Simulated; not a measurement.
# Pd2Ru: a trial structure relaxed, part 2 of 3

Aim: relax Pd2Ru from this start, cubic Laves (C15) type (Fd-3m, No. 227), and see where it ends.

DFT PBE, scalar-relativistic, plane waves, PAW. Earlier steps stand in the parts before.

## (4) The relaxation

Input file input.yaml:

```yaml
crystal:
  lattice:
    - [0.0, 3.5986120361, 3.5986120361]
    - [3.5986120361, 0.0, 3.5986120361]
    - [3.5986120361, 3.5986120361, 0.0]
  atoms:
    - { symbol: Ru, position: [0.5, 0.5, 0.5] }
    - { symbol: Ru, position: [0.75, 0.75, 0.75] }
    - { symbol: Pd, position: [0.125, 0.125, 0.125] }
    - { symbol: Pd, position: [0.625, 0.125, 0.125] }
    - { symbol: Pd, position: [0.125, 0.125, 0.625] }
    - { symbol: Pd, position: [0.125, 0.625, 0.125] }
basis:
  ecutwfc: 420
kpoints:
  mp_grid: { grid: [10, 10, 10] }
hamiltonian:
  xc: pbe
scf:
  occupations: { method: gaussian, width: 0.1 }
output:
  forces: true
  stress: true
  eigenvalues: true
relax:
  adjacent_minimum: "off"
  f_tol: 0.01
  max_steps: 80
  cell: { stress_tol: 0.05 }
```

On the command line:

```sh
$ dft run input.yaml --threads 1 --pin off --max-ram 2560MiB --backend cpu --events-out ev --progress --plain --runs-dir out
```

Output:

```text
Warning: RAYON_NUM_THREADS=1 ignored (pool sized by the plan → 1); use --threads N
Engine: dft, aarch64-unknown-linux-gnu
Pseudopotentials: kind: paw
Pseudopotential: Ru, paw, valence charge 16, recommended cutoff 420 eV (normal), Ru.paw
Pseudopotential: Pd, paw, valence charge 18, recommended cutoff 420 eV (normal), Pd.paw
Functional definition: PBE
  parameter kappa = 0.804
  parameter beta = 0.06672455060314922
  exchange = pbe_x(kappa = kappa, mu = beta*pi^2/3)
  correlation = pbe_c(beta = beta)
Crystal: 6 atoms, lattice volume = 93.204 Å³
Basis set: ecut = 420 eV, 1837 PW (Γ), exchange–correlation on 72×72×72 points (8 copies of the dense FFT grid, shifted against one another)
Bands: 63, of which v1, the nominal top of the filled ones, is band 52 counted from 1 (51 counted from 0)
Symmetry: 48 space group operations
Space group: Fd-3m (ITA 227), of the structure as read, at distance tolerance 4.5e-5 Å
k-points: 47 of 1000
Non-local potential: Ru, projectors of the file, l = 0: 3, l = 1: 2, l = 2: 2, l = 3: 1
Non-local potential: Pd, projectors of the file, l = 0: 2, l = 1: 2, l = 2: 2, l = 3: 1
PAW form: soft (Blöchl's): semilocal exchange-correlation on the pseudo side does not see the compensation charge
PAW one-centre angular grid: Ru, 590 points (default); XC on 64 Gauss nodes
PAW one-centre angular grid: Pd, 590 points (default); XC on 64 Gauss nodes
Initial density: superposition of atomic densities (neutral atoms: chi_scale 0, normalization atom), corrected by the library's trained network
Initial wavefunctions: pseudopotential atomic-orbital guess
Functional: x = pbe(κ = 0.804, μ = 0.2195149727645171), c = pbe(β = 0.06672455060314922)
SCF iter   1: F=—  HF=-39644.921636 eV  |F-HF|=—  |Δ(HF+E_count)|=         —  Δρ=9.24e-3  dr2=1.27e-1  ethr=1.77e-3  ⟨swp⟩=5.2  Hψ=10392  notcnv=0  defer=44
preconditioner: auto → Kerker (q_TF=auto, 2.779 Å⁻¹)  [metal: Δε(μ)=0.009 eV  Ē_g=6.797 eV  σ=0.100 eV  W_gap=0.05  n_scr=26 (ndim 8)  ℏωp=28.8 eV  f_vac=0.000  D(μ)=13.89/eV (n_scr^D=228)]
SCF iter   2: F=—  HF=-39644.916139 eV  |F-HF|=—  |Δ(HF+E_count)|=   5.50e-3  Δρ=4.47e-3  dr2=3.10e-2  ethr=1.22e-4  ⟨swp⟩=1.0  Hψ=3431  notcnv=0  defer=53
SCF iter   3: F=—  HF=-39644.914876 eV  |F-HF|=—  |Δ(HF+E_count)|=   1.26e-3  Δρ=6.30e-4  dr2=8.09e-4  ethr=2.98e-5  ⟨swp⟩=1.0  Hψ=2812  notcnv=0  defer=53
SCF iter   4: F=—  HF=-39644.914775 eV  |F-HF|=—  |Δ(HF+E_count)|=   1.01e-4  Δρ=1.79e-4  dr2=3.08e-5  ethr=7.78e-7  ⟨swp⟩=2.4  Hψ=4492  notcnv=0  defer=53
SCF iter   5: F=—  HF=-39644.914765 eV  |F-HF|=—  |Δ(HF+E_count)|=   9.95e-6  Δρ=6.46e-5  dr2=5.13e-6  ethr=2.96e-8  ⟨swp⟩=2.1  Hψ=4726  notcnv=0  defer=53
SCF iter   6: F=—  HF=-39644.914764 eV  |F-HF|=—  |Δ(HF+E_count)|=   5.86e-7  Δρ=1.54e-5  dr2=2.51e-7  ethr=4.93e-9  ⟨swp⟩=2.3  Hψ=4720  notcnv=0  defer=53
SCF iter   7: F=-39644.914764 eV  HF=-39644.914764 eV  |F-HF|=2.91e-11  |Δ(HF+E_count)|=   8.29e-9  Δρ=2.83e-6  dr2=4.41e-9  ethr=9.62e-11  ⟨swp⟩=8.5  Hψ=10059  notcnv=0
SCF 1 converged in 7 iterations: F = -39644.914764 eV  dr2 = 4.41e-9
relax step   1: F+E_penalty+E_count = -39644.91476421 eV  Δ(F+E_penalty+E_count) = +0.000e0 eV  max|allowed force component| = 4.240e-18 eV/Å  Δτ_max = 0.0000 Å  P = +0.212 GPa  Ω = 93.204 Å³  (7 SCF iters, dr2 threshold 1.00e-7 eV, accepted)
Crystal: 6 atoms, lattice volume = 93.390 Å³
Initial density: handed on by an earlier stage of this run
Initial wavefunctions: those handed on with the density
iter 1 solved again at ethr=7.53e-7 eV; its pass at ethr=3.10e-3 eV (dr2=7.83e-4 eV) is discarded
SCF iter   1: F=—  HF=-39644.914775 eV  |F-HF|=—  |Δ(HF+E_count)|=         —  Δρ=5.98e-4  dr2=8.21e-4  ethr=7.53e-7  ⟨swp⟩=2.0  Hψ=8758  notcnv=0
preconditioner: auto → Kerker (q_TF=auto, 2.778 Å⁻¹)  [metal: Δε(μ)=0.009 eV  Ē_g=6.800 eV  σ=0.100 eV  W_gap=0.05  n_scr=26 (ndim 8)  ℏωp=28.8 eV  f_vac=0.000  D(μ)=13.83/eV (n_scr^D=228)]
SCF iter   2: F=—  HF=-39644.914746 eV  |F-HF|=—  |Δ(HF+E_count)|=   2.87e-5  Δρ=2.82e-4  dr2=2.12e-4  ethr=7.53e-7  ⟨swp⟩=1.0  Hψ=2961  notcnv=0
SCF iter   3: F=—  HF=-39644.914732 eV  |F-HF|=—  |Δ(HF+E_count)|=   1.47e-5  Δρ=5.04e-5  dr2=6.87e-6  ethr=2.03e-7  ⟨swp⟩=1.0  Hψ=2961  notcnv=0
SCF iter   4: F=—  HF=-39644.914710 eV  |F-HF|=—  |Δ(HF+E_count)|=   2.11e-5  Δρ=9.98e-6  dr2=9.02e-8  ethr=6.60e-9  ⟨swp⟩=1.2  Hψ=2996  notcnv=0
iter 5 did not close the SCF: its close was put off for the readings that it lacked (scf_convergence_deferred on its scf_iter line)
SCF iter   5: F=-39644.914710 eV  HF=-39644.914710 eV  |F-HF|=1.89e-10  |Δ(HF+E_count)|=  4.66e-10  Δρ=1.94e-6  dr2=2.11e-9  ethr=8.67e-11  ⟨swp⟩=2.1  Hψ=4333  notcnv=0
SCF iter   6: F=-39644.914710 eV  HF=-39644.914710 eV  |F-HF|=2.55e-10  |Δ(HF+E_count)|=  2.98e-10  Δρ=5.98e-7  dr2=3.78e-10  ethr=2.03e-12  ⟨swp⟩=1.1  Hψ=8313  notcnv=0
SCF 2 converged in 6 iterations: F = -39644.914710 eV  dr2 = 3.78e-10
relax step   2: F+E_penalty+E_count = -39644.91471045 eV  Δ(F+E_penalty+E_count) = +5.376e-5 eV  max|allowed force component| = 4.216e-18 eV/Å  Δτ_max = 0.0000 Å  P = -0.162 GPa  Ω = 93.390 Å³  energy of the carried Pulay correction = -8.223e-5 eV  (6 SCF iters, dr2 threshold 1.12e-7 eV, accepted)
Crystal: 6 atoms, lattice volume = 93.309 Å³
iter 1 solved again at ethr=1.40e-7 eV; its pass at ethr=3.10e-3 eV (dr2=1.46e-4 eV) is discarded
SCF iter   1: F=—  HF=-39644.914801 eV  |F-HF|=—  |Δ(HF+E_count)|=         —  Δρ=2.59e-4  dr2=1.53e-4  ethr=1.40e-7  ⟨swp⟩=2.0  Hψ=8750  notcnv=0
preconditioner: auto → Kerker (q_TF=auto, 2.778 Å⁻¹)  [metal: Δε(μ)=0.011 eV  Ē_g=6.804 eV  σ=0.100 eV  W_gap=0.06  n_scr=26 (ndim 8)  ℏωp=28.8 eV  f_vac=0.000  D(μ)=13.80/eV (n_scr^D=228)]
SCF iter   2: F=—  HF=-39644.914804 eV  |F-HF|=—  |Δ(HF+E_count)|=   3.00e-6  Δρ=1.22e-4  dr2=3.95e-5  ethr=1.40e-7  ⟨swp⟩=1.0  Hψ=2961  notcnv=0
SCF iter   3: F=—  HF=-39644.914787 eV  |F-HF|=—  |Δ(HF+E_count)|=   1.70e-5  Δρ=2.18e-5  dr2=1.27e-6  ethr=3.80e-8  ⟨swp⟩=1.0  Hψ=2961  notcnv=0
iter 4 did not close the SCF: its close was put off for the readings that it lacked (scf_convergence_deferred on its scf_iter line)
SCF iter   4: F=-39644.914787 eV  HF=-39644.914787 eV  |F-HF|=5.65e-9  |Δ(HF+E_count)|=   1.82e-7  Δρ=4.29e-6  dr2=1.69e-8  ethr=1.22e-9  ⟨swp⟩=1.2  Hψ=2981  notcnv=0
iter 5 did not close the SCF: its close was put off for the readings that it lacked (scf_convergence_deferred on its scf_iter line)
SCF iter   5: F=-39644.914787 eV  HF=-39644.914787 eV  |F-HF|=4.37e-11  |Δ(HF+E_count)|=  1.38e-10  Δρ=8.37e-7  dr2=3.93e-10  ethr=1.62e-11  ⟨swp⟩=2.1  Hψ=4334  notcnv=0
SCF iter   6: F=-39644.914787 eV  HF=-39644.914787 eV  |F-HF|=7.28e-11  |Δ(HF+E_count)|=  5.82e-11  Δρ=2.59e-7  dr2=6.92e-11  ethr=1.00e-12  ⟨swp⟩=1.4  Hψ=7854  notcnv=0
SCF 3 converged in 6 iterations: F = -39644.914787 eV  dr2 = 6.92e-11
relax step   3: F+E_penalty+E_count = -39644.91478683 eV  Δ(F+E_penalty+E_count) = -7.639e-5 eV  max|allowed force component| = 6.361e-18 eV/Å  Δτ_max = 0.0000 Å  P = -0.000 GPa  Ω = 93.309 Å³  energy of the carried Pulay correction = -4.659e-5 eV  (6 SCF iters, dr2 threshold 6.55e-8 eV, accepted)
Initial wavefunctions: pseudopotential atomic-orbital guess (no wavefunctions were taken with the density)
iter 1 solved again at ethr=1.93e-8 eV; its pass at ethr=3.10e-3 eV (dr2=2.00e-5 eV) is discarded
SCF iter   1: F=—  HF=-39644.914792 eV  |F-HF|=—  |Δ(HF+E_count)|=         —  Δρ=1.55e-4  dr2=4.62e-7  ethr=1.93e-8  ⟨swp⟩=3.1  Hψ=18193  notcnv=0
preconditioner: auto → Kerker (q_TF=auto, 2.778 Å⁻¹)  [metal: Δε(μ)=0.011 eV  Ē_g=6.805 eV  σ=0.100 eV  W_gap=0.06  n_scr=26 (ndim 8)  ℏωp=28.8 eV  f_vac=0.000  D(μ)=13.80/eV (n_scr^D=228)]
SCF iter   2: F=—  HF=-39644.914836 eV  |F-HF|=—  |Δ(HF+E_count)|=   4.46e-5  Δρ=7.88e-5  dr2=1.20e-7  ethr=4.44e-10  ⟨swp⟩=1.8  Hψ=3098  notcnv=0
SCF iter   3: F=—  HF=-39644.914852 eV  |F-HF|=—  |Δ(HF+E_count)|=   1.63e-5  Δρ=3.71e-7  dr2=7.03e-11  ethr=1.15e-10  ⟨swp⟩=1.0  Hψ=2961  notcnv=0
iter 4 did not close the SCF: its close was put off for the readings that it lacked (scf_convergence_deferred on its scf_iter line)
SCF iter   4: F=-39644.914852 eV  HF=-39644.914852 eV  |F-HF|=7.28e-12  |Δ(HF+E_count)|=  1.46e-11  Δρ=8.98e-8  dr2=7.14e-12  ethr=1.00e-12  ⟨swp⟩=2.0  Hψ=3764  notcnv=0
iter 5 did not close the SCF: its close was put off for the readings that it lacked (scf_convergence_deferred on its scf_iter line)
SCF iter   5: F=-39644.914852 eV  HF=-39644.914852 eV  |F-HF|=0.00e0  |Δ(HF+E_count)|=    0.00e0  Δρ=3.47e-8  dr2=4.58e-13  ethr=1.00e-12  ⟨swp⟩=1.0  Hψ=2961  notcnv=0
iter 6 did not close the SCF: its close was put off for the readings that it lacked (scf_convergence_deferred on its scf_iter line)
SCF iter   6: F=-39644.914852 eV  HF=-39644.914852 eV  |F-HF|=7.28e-12  |Δ(HF+E_count)|=  7.28e-12  Δρ=7.54e-9  dr2=4.50e-14  ethr=1.00e-12  ⟨swp⟩=1.0  Hψ=2961  notcnv=0
iter 7 did not close the SCF: its close was put off for the readings that it lacked (scf_convergence_deferred on its scf_iter line)
SCF iter   7: F=-39644.914852 eV  HF=-39644.914852 eV  |F-HF|=7.28e-12  |Δ(HF+E_count)|=  7.28e-12  Δρ=1.37e-9  dr2=1.46e-15  ethr=1.00e-12  ⟨swp⟩=1.0  Hψ=2961  notcnv=0
SCF iter   8: F=-39644.914852 eV  HF=-39644.914852 eV  |F-HF|=7.28e-12  |Δ(HF+E_count)|=    0.00e0  Δρ=4.73e-10  dr2=2.98e-16  ethr=1.00e-12  ⟨swp⟩=1.8  Hψ=6403  notcnv=0
SCF 4 converged in 8 iterations: F = -39644.914852 eV  dr2 = 2.98e-16
relax step   4: F+E_penalty+E_count = -39644.91485243 eV  Δ(F+E_penalty+E_count) = -6.560e-5 eV  max|allowed force component| = 3.554e-18 eV/Å  Δτ_max = 0.0000 Å  P = -0.002 GPa  Ω = 93.309 Å³  stress off target by 1.88e-3 GPa  SCF on the basis re-selected at this cell (its energy is not comparable with the rows above)  (8 SCF iters)
basis re-selected at this cell: Δ(F+E_penalty+E_count) = -6.560e-5 eV, ΔP = -0.001 GPa vs the last step (what re-selecting the basis moved, of the pressure what is left beyond the Pulay correction that the steps carried, after the strain that the cell walked since its last selection, with what the two solves' SCF thresholds leave and, on support functions, any second-order correction that the steps lacked; it is no measure of the basis error at this ecutwfc). This SCF's stress stands 1.88e-3 GPa from its target on what of the cell is left free (relax.cell.stress_tol is 5.00e-2 GPa) and its largest allowed force component is 3.55e-18 eV/Å (relax.f_tol is 1.00e-2 eV/Å): within both
SCF converged after 8 iterations
Free energy (F): -39644.914852 eV
Harris-Foulkes:  -39644.914852 eV  (|F-HF|=7.28e-12)
Internal energy: -39644.845848 eV  (E = F + TS)
E sigma→0 (E₀):  -39644.880350 eV
Entropy (-TS):   -0.069004 eV (-11.501 meV/atom)
Fermi energy:    19.237110 eV
--- Per-component energies (eV) ---
  E_band       = -846.515070
  E_kinetic    = 3076.368283
  E_local      = -10594.318488  (includes V_loc(G=0)·N_el)
  E_nonlocal   = 1556.989778
  E_hartree    = 4097.802327
  E_xc         = -1051.895801
  E_vxc        = -1319.643300  (∫ρ·V_xc dr)
  E_paw        = -21922.650273  (= ΣΔE_a)
  E_vpaw       = -1761.516410  (= ΣTr[D̂ρ^β])
  E_aug_tail   = 0.000414  (compensation charges beyond the density's cutoff)
  E_ewald      = -14807.142088
  E_smearing   = -0.069004  (= −TS)
  E_closure    = -0.000000  (closes the sum)
  Σ components = -39644.914852   (vs F -39644.914852, Δ=0.00e0)
--- Forces (eV/Å), atoms counted from 1 ---
  atom   1  Ru    -0.00000000     0.00000000    -0.00000000
  atom   2  Ru     0.00000000     0.00000000     0.00000000
  atom   3  Pd     0.00000000    -0.00000000     0.00000000
  atom   4  Pd     0.00000000     0.00000000    -0.00000000
  atom   5  Pd     0.00000000    -0.00000000    -0.00000000
  atom   6  Pd     0.00000000    -0.00000000     0.00000000
  max |Σ_I F_I| component: 4.05e-18 eV/Å
--- Stress (GPa, compression-positive) ---
       -0.001880       0.000000       0.000000
        0.000000      -0.001880       0.000000
        0.000000       0.000000      -0.001880
  P = ⅓ Tr σ = -0.0019 GPa (-0.019 kbar)
--- Band table (eV; the first three rows and the last of 47) ---
  k-point 0: bands = ["-65.4970", "-65.3953", "-65.3953", "-65.3953", "-53.2385", "-53.2228", "-31.7986", "-31.3519", "-31.3519", "-31.3519", "-31.1944", "-31.1944", "-30.9396", "-30.9396", "-30.9396", "-30.9309", "-30.9309", "-30.9309", "-23.2217", "-23.2217", "-23.2217", "-23.1580", "-23.1580", "-23.1580", "11.6069", "12.6986", "13.6060", "13.6060", "13.6060", "14.5671", "14.5671", "14.7700", "14.7700", "14.7700", "16.8084", "16.8084", "17.0760", "17.0760", "17.0760", "17.3492", "17.3492", "17.6348", "17.6348", "17.6348", "17.6372", "17.6372", "17.6372", "18.7698", "18.7698", "18.7698", "19.6283", "19.6283", "19.6937", "19.6937", "19.6937", "21.2906", "23.7009", "23.7009", "23.7009", "26.4917", "26.9041", "27.2327", "27.2327"]
  k-point 1: bands = ["-65.4951", "-65.3972", "-65.3953", "-65.3953", "-53.2382", "-53.2230", "-31.7866", "-31.3500", "-31.3467", "-31.3467", "-31.1917", "-31.1917", "-30.9545", "-30.9440", "-30.9440", "-30.9348", "-30.9348", "-30.9309", "-23.2220", "-23.2220", "-23.2210", "-23.1589", "-23.1576", "-23.1576", "11.7024", "12.7791", "13.6325", "13.6590", "13.6590", "14.6007", "14.6007", "14.7206", "14.7980", "14.7980", "16.7316", "16.7316", "17.0129", "17.1290", "17.1290", "17.2596", "17.2596", "17.4719", "17.4719", "17.5486", "17.6308", "17.8529", "17.8529", "18.6553", "18.7745", "18.7745", "19.5703", "19.5703", "19.5881", "19.5881", "19.6936", "21.3267", "23.0649", "23.7333", "23.7333", "26.6149", "26.7819", "26.9196", "26.9196"]
  k-point 2: bands = ["-65.4899", "-65.4025", "-65.3954", "-65.3954", "-53.2374", "-53.2239", "-31.7537", "-31.3435", "-31.3328", "-31.3328", "-31.1827", "-31.1827", "-30.9962", "-30.9660", "-30.9660", "-30.9365", "-30.9365", "-30.9309", "-23.2230", "-23.2230", "-23.2193", "-23.1609", "-23.1565", "-23.1565", "11.9676", "13.0136", "13.7058", "13.8035", "13.8035", "14.6101", "14.6888", "14.6888", "14.8998", "14.8998", "16.5944", "16.5944", "16.7302", "16.8980", "16.8980", "17.2400", "17.2400", "17.4775", "17.4775", "17.4795", "17.6139", "18.0558", "18.0558", "18.2415", "18.6979", "18.6979", "19.3527", "19.3527", "19.4986", "19.4986", "19.6935", "21.2679", "22.1368", "23.6912", "23.6912", "26.3895", "26.4704", "26.4704", "27.1620"]
  k-point 46: bands = ["-65.4464", "-65.4464", "-65.3954", "-65.3954", "-53.2307", "-53.2307", "-31.4905", "-31.4905", "-31.2246", "-31.2246", "-31.1406", "-31.1406", "-31.1033", "-31.1033", "-31.0088", "-31.0088", "-30.9702", "-30.9702", "-23.2312", "-23.2312", "-23.1899", "-23.1899", "-23.1489", "-23.1489", "13.9352", "13.9352", "14.3520", "14.3520", "14.6895", "14.6895", "14.8936", "14.8936", "15.4505", "15.4505", "15.6333", "15.6333", "16.0374", "16.0374", "16.3173", "16.3173", "16.6512", "16.6512", "17.1003", "17.1003", "18.0179", "18.0179", "18.2931", "18.2931", "18.5493", "18.5493", "19.0701", "19.0701", "19.2330", "19.2330", "19.7876", "19.7876", "20.1772", "20.1772", "25.0440", "25.0440", "27.5956", "27.5956", "30.8763"]
--- Relaxed structure (3 steps of the walk, 3 accepted, 1 SCFs on fresh bases) ---
  F+E_penalty+E_count = -39644.91485243 eV   max|allowed force component| = 3.554e-18 eV/Å   (the final SCF, on the basis selected at the relaxed cell)
  cell:  # Å, volume = 93.3091 Å³
    - [-7.643058049343386e-35, 3.599962872408639, 3.599962872408639]
    - [3.599962872408639, -1.146458707401508e-34, 3.599962872408639]
    - [3.599962872408639, 3.599962872408639, -6.369215041119488e-35]
  atoms:
    - { symbol: Ru, position: [0.49999999999999994, 0.49999999999999994, 0.49999999999999994] }
    - { symbol: Ru, position: [0.7499999999999999, 0.7499999999999999, 0.7499999999999999] }
    - { symbol: Pd, position: [0.12499999999999999, 0.12499999999999999, 0.12499999999999999] }
    - { symbol: Pd, position: [0.6249999999999999, 0.125, 0.125] }
    - { symbol: Pd, position: [0.12499999999999999, 0.12499999999999999, 0.6249999999999999] }
    - { symbol: Pd, position: [0.125, 0.6249999999999999, 0.125] }
```

Run time: 63 s. Hardware: 1 thread of Arm Neoverse V1, shared host; peak memory 0.5 GiB.

Step by step:

| step | energy from step 1 (eV/cell) | largest force component (eV/Å) | pressure (GPa) | volume (Å³) |
| --- | --- | --- | --- | --- |
| 1 | 0.0000 | 0.0000 | 0.21 | 93.20 |
| 2 | 0.0001 | 0.0000 | -0.16 | 93.39 |
| 3 | 0.0000 | 0.0000 | 0.00 | 93.31 |
| 4 | -0.0001 | 0.0000 | 0.00 | 93.31 |

Step 1 is the start. Step 4 repeats the geometry before it on a plane-wave basis chosen anew for that cell, so its energy need not be comparable with the rows above.

Lengths and angles in the start's conventional setting:

|  | before | after | change |
| --- | --- | --- | --- |
| a (Å) | 7.197 | 7.200 | 0.0 % |
| b (Å) | 7.197 | 7.200 | 0.0 % |
| c (Å) | 7.197 | 7.200 | 0.0 % |
| volume (Å³/atom) | 15.53 | 15.55 | +0.1 % |
| shortest distance (Å) | 2.545 | 2.546 | 0.0 % |
| space group (0.01 Å) | Fd-3m | Fd-3m | same |

Forces and stress were held to the start's 48 operations: a distortion of lower symmetry was not tested.

## (5) Stability test: the unmoved cell on a coarse mesh

input.yaml, as its differences from that of step 4:

```diff
@@ -2,5 +2,5 @@
   lattice:
-    - [0.0, 3.5986120361, 3.5986120361]
-    - [3.5986120361, 0.0, 3.5986120361]
-    - [3.5986120361, 3.5986120361, 0.0]
+    - [0.0, 3.5999628724, 3.5999628724]
+    - [3.5999628724, 0.0, 3.5999628724]
+    - [3.5999628724, 3.5999628724, 0.0]
   atoms:
@@ -15,3 +15,3 @@
 kpoints:
-  mp_grid: { grid: [10, 10, 10] }
+  mp_grid: { grid: [6, 6, 6] }
 hamiltonian:
@@ -24,6 +24 @@
   eigenvalues: true
-relax:
-  adjacent_minimum: "off"
-  f_tol: 0.01
-  max_steps: 80
-  cell: { stress_tol: 0.05 }
```

On the command line:

```sh
$ dft run input.yaml --threads 1 --pin off --max-ram 2560MiB --backend cpu --events-out ev --progress --plain --runs-dir out
```

Output, shortened:

```text
Warning: RAYON_NUM_THREADS=1 ignored (pool sized by the plan → 1); use --threads N
[...]
[... 4 set-up lines as earlier in the session ...]
[...]
Crystal: 6 atoms, lattice volume = 93.309 Å³
[...]
  atom   3  Pd     0.00000000    -0.00000000     0.00000000
  atom   4  Pd     0.00000000    -0.00000000     0.00000000
  atom   5  Pd     0.00000000    -0.00000000    -0.00000000
  atom   6  Pd     0.00000000    -0.00000000     0.00000000
[...]
--- Stress (GPa, compression-positive) ---
        0.124233      -0.000000       0.000000
        0.000000       0.124233       0.000000
       -0.000000       0.000000       0.124233
  P = ⅓ Tr σ = 0.1242 GPa (1.242 kbar)
--- Band table (eV; the first three rows and the last of 16) ---
[...]
```

It took 5.2 s on 1 thread of Arm Neoverse V1, shared host; peak memory 0.39 GiB.

(Continued in part 3 of 3.)
